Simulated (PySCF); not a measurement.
**The bond of CsSn+, level by level**

What are the lowest state that PBE0 finds, the bond length, vibrational wavenumber and bond energy of CsSn+, and how much do these hang on the method?

Computed with PySCF 2.14.0. Level: Cs def2-SVP with ECP46, Sn def2-SVP with ECP28, scalar-relativistic core potentials.

## (1) Set-up

Settings of the job:

- atoms: Cs, Sn
- charge: 1
- basis: Cs def2-SVP with ECP46, Sn def2-SVP with ECP28
- Hamiltonian: scalar-relativistic core potentials
- basis functions: 50
- electrons treated: 30
- masses in u: 132.9054, 119.9022
- levels: PBE0, PBE, r²SCAN, TPSS, M06, BLYP, HSE06, HF, MP2, SCS-MP2, CCSD, CCSD(T)
- grid: 80 radial by 434 angular points
- occupations: held fixed by the projection of orbital angular momentum
- dissociation limit: Cs+ + Sn, each in its ground configuration
- starting distance in angstrom: 3.655
- values of 2S to try: 0, 2

Run with:

```console
$ OMP_NUM_THREADS=1 python dia.py task.json out
```

After the search, every level is run at each distance in turn; below they are sorted by level.

## (2) Which determinant to follow

At the starting distance of 3.655 Å the search finds these solutions (others can lie among them):

```tsv
2Ms+1	unpaired	term	E (eV)	⟨S²⟩	⟨Lz²⟩	μ (D)
3	σ ↑, π ↑	³Π	0.00	2.00	1.00	-6.02
3	π ↑↑	³Σ⁻	0.28	2.00	0.00	-6.58
1	σ ↑, π ↓	not assigned	0.29	1.01	1.00	-5.94
1	π ↑↓	not assigned	0.57	1.01	2.01	-6.50
1	none	¹Σ⁺	0.85	0.00	0.00	-5.16
1	none	not assigned	1.40	0.00	2.00	-6.19
3	σ ↑↑	³Σ⁺	4.12	2.00	0.00	4.98
3	σ ↑, δ ↑	³Δ	5.86	2.00	4.00	8.61
1	σ ↑, δ ↓	not assigned	5.87	1.00	4.00	8.63
3	σ ↑↑, π ↑↓	not assigned	6.39	3.00	2.01	-6.35
```

10 of 11 solutions are listed, lowest first.

A term symbol stands only where ⟨S²⟩ and ⟨Lz²⟩ are near those of a pure state. A positive dipole points from Cs to Sn; in an ion it is taken about the centre of mass and does not tell which atom is negative.

Followed over a short scan are these candidates:

```tsv
2Ms+1	unpaired	R at minimum (Å)	energy at minimum (eV)
3	σ ↑, π ↑	4.29	0.00
1	σ ↑, π ↓	4.30	0.28
3	π ↑↑	not bracketed	≤ 0.32
1	π ↑↓	not bracketed	≤ 0.62
1	none	4.28	0.76
```

The search made 11 SCF attempts at the starting distance; with the short scans it took 9.8 s of wall time (1 thread of Oxide Virtual Turin-like (Zen 5), shared host).

## (3) The PBE0 curve of the state that the search chose

State followed: ³Π (triplet), unpaired electrons σ ↑, π ↑. The scan is laid around 4.286 Å.

The SCF at the reference distance, 4.286 Å, printed:

```text
******** <class 'pyscf.dft.uks_symm.SymAdaptedUKS'> ********
method = SymAdaptedUKS
initial guess = minao
damping factor = 0
level_shift factor = 0
DIIS = <class 'pyscf.scf.diis.CDIIS'>
diis_start_cycle = 1
diis_space = 10
diis_damp = 0
SCF conv_tol = 1e-09
SCF conv_tol_grad = None
SCF max_cycles = 60
direct_scf = False
max_memory 909 MB (current use 331 MB)
number electrons alpha = 16  beta = 14
XC library pyscf.dft.libxc version 7.0.0
    S. Lehtola, C. Steigemann, M. J.T. Oliveira, and M. A.L. Marques.,  SoftwareX 7, 1–5 (2018)
XC functionals = PBE0
    C. Adamo and V. Barone.,  J. Chem. Phys. 110, 6158 (1999)
    M. Ernzerhof and G. E. Scuseria.,  J. Chem. Phys. 110, 5029 (1999)
small_rho_cutoff = 0
Overwritten attributes  get_jk get_j get_hcore get_k get_occ  of <class 'pyscf.dft.uks_symm.SymAdaptedUKS'>
<class 'pyscf.dft.uks_symm.SymAdaptedUKS'> does not have attributes  refdm
Set gradient conv threshold to 3.16228e-05
init E= -234.259431900647
cycle= 1 E= -234.259906256451  delta_E= -0.000474  |g|= 0.000201  |ddm|= 0.0049
cycle= 2 E= -234.259906323343  delta_E= -6.69e-08  |g|= 0.000109  |ddm|= 0.00103
cycle= 3 E= -234.259906330717  delta_E= -7.37e-09  |g|= 1.95e-05  |ddm|= 0.000265
cycle= 4 E= -234.259906331108  delta_E= -3.91e-10  |g|= 3.9e-06  |ddm|= 5.15e-05
Extra cycle  E= -234.259906331152  delta_E= -4.37e-11  |g|= 1.36e-06  |ddm|= 1.76e-05
converged SCF energy = -234.259906331152  <S^2> = 2.0027815  2S+1 = 3.0018538
```

The curve and what changes along it:

```tsv
R (Å)	E (eV)	μ (D)	Mulliken charge of Cs (e)	Mayer bond order	⟨S²⟩	HOMO (eV)	LUMO (eV)
3.6860	0.1132	-6.08	0.87	0.25	2.00	-8.81	-7.00
3.8574	0.0464	-6.46	0.88	0.23	2.00	-8.69	-6.88
4.0288	0.0127	-6.87	0.89	0.21	2.00	-8.57	-6.76
4.1574	0.0022	-7.19	0.90	0.20	2.00	-8.48	-6.67
4.2860	0.0000	-7.52	0.90	0.19	2.00	-8.40	-6.58
4.4146	0.0038	-7.85	0.91	0.18	2.00	-8.32	-6.50
4.5860	0.0145	-8.32	0.91	0.17	2.00	-8.21	-6.40
4.8003	0.0328	-8.91	0.92	0.16	2.00	-8.09	-6.27
5.0575	0.0572	-9.63	0.92	0.15	2.00	-7.94	-6.12
5.4004	0.0888	-10.60	0.93	0.13	2.00	-7.76	-5.94
```

Constants from the curve: Re = 4.260 Å, ωe = 40.4 cm⁻¹, ωexe = 0.269 cm⁻¹, αe = 0.000105 cm⁻¹, Be = 0.01473 cm⁻¹, De = 0.244 eV, μ = -7.45 D.

Orbitals nearest the gap at 4.286 Å:

```tsv
spin	orbital	ε (eV)	filled	made of
β	σ	-31.43	yes	Sn d 100 %
β	π	-19.71	yes	Cs p 100 %
α	π	-19.71	yes	Cs p 100 %
β	π	-19.70	yes	Cs p 100 %
α	σ	-19.70	yes	Cs p 100 %
β	σ	-19.65	yes	Cs p 100 %
α	σ	-15.82	yes	Sn s 100 %
β	σ	-14.17	yes	Sn s 99 %
α	σ	-8.70	yes	Sn p 92 %
α	π	-8.40	yes	Sn p 98 %
α	π	-6.58	no	Sn p 96 %
β	π	-5.94	no	Sn p 96 %
β	σ	-5.69	no	Sn p 72 %, Cs s 23 %
α	σ	-4.66	no	Cs s 97 %
```

Polarisability there: 92.6 bohr³ along the bond, 49.4 across it. Without diffuse functions these come out too small, above all across the bond.

## (4) Orbitals, density and potential

The fields below are evaluated on a grid from the run's orbitals.

Frontier orbitals at PBE0 (alpha spin), with the share of their density that lies nearest to each atom:

```tsv
orbital	energy (eV)	lies on
HOMO	-8.40	Sn2 99 %
LUMO	-6.58	Sn2 98 %
```

ELF in a plane through or near 2 of the atoms.

Values, 10 rows by 14 columns:
```
0.00 0.00 0.00 0.00 0.00 0.00 0.01 0.20 0.52 0.64 0.67 0.55 0.24 0.02
0.00 0.00 0.06 0.19 0.21 0.04 0.02 0.48 0.81 0.88 0.90 0.84 0.64 0.19
0.00 0.03 0.31 0.58 0.65 0.30 0.03 0.56 0.89 0.90 0.88 0.91 0.80 0.41
0.00 0.17 0.71 0.88 0.90 0.78 0.07 0.60 0.85 0.48 0.32 0.66 0.89 0.60
0.01 0.34 0.86 0.80 0.19 0.89 0.17 0.62 0.61 0.43 0.71 0.31 0.87 0.68
0.01 0.37 0.87 0.63 0.00 0.89 0.20 0.62 0.54 0.57 0.11 0.33 0.85 0.70
0.01 0.26 0.81 0.89 0.82 0.86 0.12 0.61 0.74 0.30 0.51 0.42 0.89 0.65
0.00 0.08 0.53 0.78 0.83 0.58 0.04 0.58 0.90 0.77 0.64 0.85 0.86 0.52
0.00 0.01 0.21 0.45 0.51 0.18 0.03 0.54 0.87 0.91 0.91 0.90 0.75 0.34
0.00 0.00 0.01 0.04 0.05 0.01 0.02 0.36 0.70 0.79 0.81 0.72 0.46 0.07
```
The map spans 9.5 Å across and 5.2 Å up, centred on the molecule. Atoms in the plane (x, y in Å): Cs1 (-2.1, 0.0), Sn2 (2.1, 0.0).

On the surface of density 0.002 e/bohr³ the electrostatic potential runs from 2.82 V near Sn2 to 7.08 V near Cs1.

The spin density lies nearest to Sn2 95 %.

Core electrons inside the core potentials are missing from the density.

## (5) Other states along the same grid

State 2: Ms = 0 determinant of mixed spin (⟨S²⟩ = 1.01), unpaired electrons σ ↑, π ↓, an excited solution.

Output of the SCF at 4.286 Å:

```text
[... 13 set-up lines left out, the same as in an earlier log ...]
max_memory 909 MB (current use 381 MB)
number electrons alpha = 15  beta = 15
[... 7 set-up lines left out, the same as in an earlier log ...]
init E= -234.249038439596
cycle= 1 E= -234.249551118993  delta_E= -0.000513  |g|= 0.000237  |ddm|= 0.00493
cycle= 2 E= -234.249551209458  delta_E= -9.05e-08  |g|= 0.000129  |ddm|= 0.00114
cycle= 3 E= -234.249551221185  delta_E= -1.17e-08  |g|= 2.17e-05  |ddm|= 0.000308
cycle= 4 E= -234.24955122185  delta_E= -6.64e-10  |g|= 4.82e-06  |ddm|= 7.04e-05
Extra cycle  E= -234.249551221919  delta_E= -6.9e-11  |g|= 1.74e-06  |ddm|= 2.35e-05
converged SCF energy = -234.249551221919  <S^2> = 1.0070245  2S+1 = 2.2423421
```

Re = 4.272 Å, ωe = 41.0 cm⁻¹; the determinant mixes terms (⟨S²⟩ = 1.01, ⟨Lz²⟩ = 1.00), so these belong to no real state. Its minimum lies 0.28 eV above that of the lowest state.

State 3: ³Σ⁻ (triplet), unpaired electrons π ↑↑, an excited solution.

Log of the SCF at 4.286 Å:

```text
[... 13 set-up lines left out, the same as in an earlier log ...]
max_memory 909 MB (current use 349 MB)
[... 8 set-up lines left out, the same as in an earlier log ...]
init E= -234.246834419909
cycle= 1 E= -234.247283570123  delta_E= -0.000449  |g|= 0.00034  |ddm|= 0.00391
cycle= 2 E= -234.247283648135  delta_E= -7.8e-08  |g|= 0.000263  |ddm|= 0.00139
cycle= 3 E= -234.24728371173  delta_E= -6.36e-08  |g|= 1.45e-05  |ddm|= 0.000486
cycle= 4 E= -234.247283712186  delta_E= -4.56e-10  |g|= 7.17e-06  |ddm|= 5.65e-05
Extra cycle  E= -234.247283712292  delta_E= -1.06e-10  |g|= 3.85e-06  |ddm|= 2.27e-05
converged SCF energy = -234.247283712292  <S^2> = 2.0032841  2S+1 = 3.0021886
```

No constants are quoted: no minimum is bracketed among the points kept.

State 4: Ms = 0 determinant of mixed spin (⟨S²⟩ = 1.01), unpaired electrons π ↑↓, an excited solution.

Log of the SCF at 4.286 Å:

```text
[... 22 set-up lines left out, the same as in an earlier log ...]
init E= -234.23597266231
cycle= 1 E= -234.236450643421  delta_E= -0.000478  |g|= 0.000348  |ddm|= 0.00386
cycle= 2 E= -234.236450725301  delta_E= -8.19e-08  |g|= 0.000268  |ddm|= 0.00144
cycle= 3 E= -234.236450790589  delta_E= -6.53e-08  |g|= 1.12e-05  |ddm|= 0.000501
cycle= 4 E= -234.236450790699  delta_E= -1.1e-10  |g|= 4.79e-06  |ddm|= 4.27e-05
Extra cycle  E= -234.236450790708  delta_E= -8.81e-12  |g|= 2.74e-06  |ddm|= 1.18e-05
converged SCF energy = -234.236450790708  <S^2> = 1.0065622  2S+1 = 2.2419297
```

No constants are quoted: no minimum is bracketed among the points kept.

Energy (eV) from the lowest point of the lowest state:

```tsv
R (Å)	lowest	state 2	state 3	state 4
3.686	0.113	0.403	0.406	0.698
3.857	0.046	0.333	0.378	0.671
4.029	0.013	0.296	0.360	0.654
4.157	0.002	0.285	0.351	0.645
4.286	0.000	0.282	0.343	0.638
4.415	0.004	0.285	0.338	0.633
4.586	0.014	0.296	0.331	0.627
4.800	0.033	0.315	0.324	0.620
5.058	0.057	0.340	0.317	0.614
5.400	0.089	0.373	0.309	0.606
```

## (6) PBE (GGA)

The SCF at the reference distance, 4.286 Å, printed:

```text
[... 17 set-up lines left out, the same as in an earlier log ...]
XC functionals = PBE
    J. P. Perdew, K. Burke, and M. Ernzerhof.,  Phys. Rev. Lett. 77, 3865 (1996)
    J. P. Perdew, K. Burke, and M. Ernzerhof.,  Phys. Rev. Lett. 78, 1396 (1997)
    J. P. Perdew, K. Burke, and M. Ernzerhof.,  Phys. Rev. Lett. 77, 3865 (1996)
    J. P. Perdew, K. Burke, and M. Ernzerhof.,  Phys. Rev. Lett. 78, 1396 (1997)
[... 2 set-up lines left out, the same as in an earlier log ...]
init E= -234.254143728886
cycle= 1 E= -234.254900120856  delta_E= -0.000756  |g|= 0.016  |ddm|= 0.14
cycle= 2 E= -234.254933114554  delta_E= -3.3e-05  |g|= 0.0116  |ddm|= 0.0468
cycle= 3 E= -234.25499081455  delta_E= -5.77e-05  |g|= 0.000582  |ddm|= 0.0237
cycle= 4 E= -234.254991143099  delta_E= -3.29e-07  |g|= 0.000129  |ddm|= 0.00189
cycle= 5 E= -234.254991160336  delta_E= -1.72e-08  |g|= 1.7e-05  |ddm|= 0.0003
cycle= 6 E= -234.254991160645  delta_E= -3.09e-10  |g|= 1.64e-06  |ddm|= 5.73e-05
Extra cycle  E= -234.254991160647  delta_E= -2.33e-12  |g|= 9.25e-07  |ddm|= 7.45e-06
converged SCF energy = -234.254991160647  <S^2> = 2.001619  2S+1 = 3.0010792
```

Re = 4.265 Å, ωe = 40.3 cm⁻¹, ωexe = 0.251 cm⁻¹, αe = 0.000101 cm⁻¹, Be = 0.01470 cm⁻¹, De = 0.272 eV, μ = -7.17 D. 4.6 s of CPU time for 12 points, integrals apart.

## (7) r²SCAN

The SCF at the reference distance, 4.286 Å, printed:

```text
[... 17 set-up lines left out, the same as in an earlier log ...]
XC functionals = R2SCAN
    J. W. Furness, A. D. Kaplan, J. Ning, J. P. Perdew, and J. Sun.,  J. Phys. Chem. Lett. 11, 8208-8215 (2020)
    J. W. Furness, A. D. Kaplan, J. Ning, J. P. Perdew, and J. Sun.,  J. Phys. Chem. Lett. 11, 9248-9248 (2020)
    J. W. Furness, A. D. Kaplan, J. Ning, J. P. Perdew, and J. Sun.,  J. Phys. Chem. Lett. 11, 8208-8215 (2020)
    J. W. Furness, A. D. Kaplan, J. Ning, J. P. Perdew, and J. Sun.,  J. Phys. Chem. Lett. 11, 9248-9248 (2020)
[... 2 set-up lines left out, the same as in an earlier log ...]
init E= -234.343130791822
cycle= 1 E= -234.343544484679  delta_E= -0.000414  |g|= 0.00458  |ddm|= 0.0744
cycle= 2 E= -234.343552325872  delta_E= -7.84e-06  |g|= 0.0019  |ddm|= 0.0128
cycle= 3 E= -234.343553664904  delta_E= -1.34e-06  |g|= 0.000357  |ddm|= 0.00308
cycle= 4 E= -234.34355375374  delta_E= -8.88e-08  |g|= 6.87e-05  |ddm|= 0.00132
cycle= 5 E= -234.343553757835  delta_E= -4.09e-09  |g|= 6.14e-06  |ddm|= 0.000253
cycle= 6 E= -234.343553757884  delta_E= -4.94e-11  |g|= 1.45e-06  |ddm|= 2.59e-05
Extra cycle  E= -234.343553757887  delta_E= -3.18e-12  |g|= 8.75e-07  |ddm|= 5.98e-06
converged SCF energy = -234.343553757887  <S^2> = 2.0045415  2S+1 = 3.0030261
```

Re = 4.305 Å, ωe = 38.9 cm⁻¹, ωexe = 0.260 cm⁻¹, αe = 0.000106 cm⁻¹, Be = 0.01443 cm⁻¹, De = 0.225 eV, μ = -7.69 D.

(Part 1 of 2 ends here.)
